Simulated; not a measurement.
# TmB2: the cost of one run

Computed with an electronic-structure code (DFT PBE, scalar-relativistic, plane waves, PAW; 4f electrons in the core of a trivalent norm-conserving potential, unless a step's input says otherwise).

## Step 1: The structure to begin with

It takes space group Fd-3m (No. 227, cubic). The conventional cell has a = 6.777 Å, b = 6.777 Å, c = 6.777 Å, α = 90.00°, β = 90.00°, γ = 90.00°. Tm (site symmetry -43m) is surrounded by 12 B at 2.81 Å and 4 Tm at 2.93 Å. Around B (site symmetry -3m) lie 6 B at 2.40 Å and 6 Tm at 2.81 Å.

Coordinates:

```
CELL_PARAMETERS angstrom
0.00000 3.38866 3.38866
3.38866 0.00000 3.38866
3.38866 3.38866 0.00000
ATOMIC_POSITIONS crystal
Tm 0.00000 0.00000 0.00000
Tm 0.25000 0.25000 0.25000
B 0.62500 0.62500 0.62500
B 0.12500 0.62500 0.62500
B 0.62500 0.12500 0.62500
B 0.62500 0.62500 0.12500
```

Recipe of the guess: species swapped into a database cell of TmCo2 (Fd-3m, No. 227), with B on the Co sites. Lengths come from tabulated atomic sizes and are only a guess.

## Step 2: Probe: one point on a coarse mesh

input.yaml

```yaml
crystal:
  lattice:
    - [0.0, 3.38865553, 3.38865553]
    - [3.38865553, 0.0, 3.38865553]
    - [3.38865553, 3.38865553, 0.0]
  atoms:
    - { symbol: Tm, position: [0.0, 0.0, 0.0] }
    - { symbol: Tm, position: [0.25, 0.25, 0.25] }
    - { symbol: B, position: [0.625, 0.625, 0.625] }
    - { symbol: B, position: [0.125, 0.625, 0.625] }
    - { symbol: B, position: [0.625, 0.125, 0.625] }
    - { symbol: B, position: [0.625, 0.625, 0.125] }
basis:
  ecutwfc: 690
kpoints:
  mp_grid: { grid: [4, 4, 4] }
hamiltonian:
  xc: pbe
  pseudopotentials:
    kind: paw
    paw: { Tm: "pseudopotentials/pbe/nc/lanthanide_3plus/Tm.nc.paw" }
scf:
  occupations: { method: gaussian, width: 0.1 }
  lower_state_search: "off"
output:
  forces: true
  stress: true
  eigenvalues: true
```

Run with:

```sh
dft run input.yaml --threads 1 --pin off --max-ram 2560MiB --backend cpu --events-out ev --progress --plain --runs-dir out
```

**Question.** How long does this run take on 1 thread of Arm Neoverse V1, shared host, and how much memory does it need?

About 2.1 s, with a peak of 0.34 GiB.
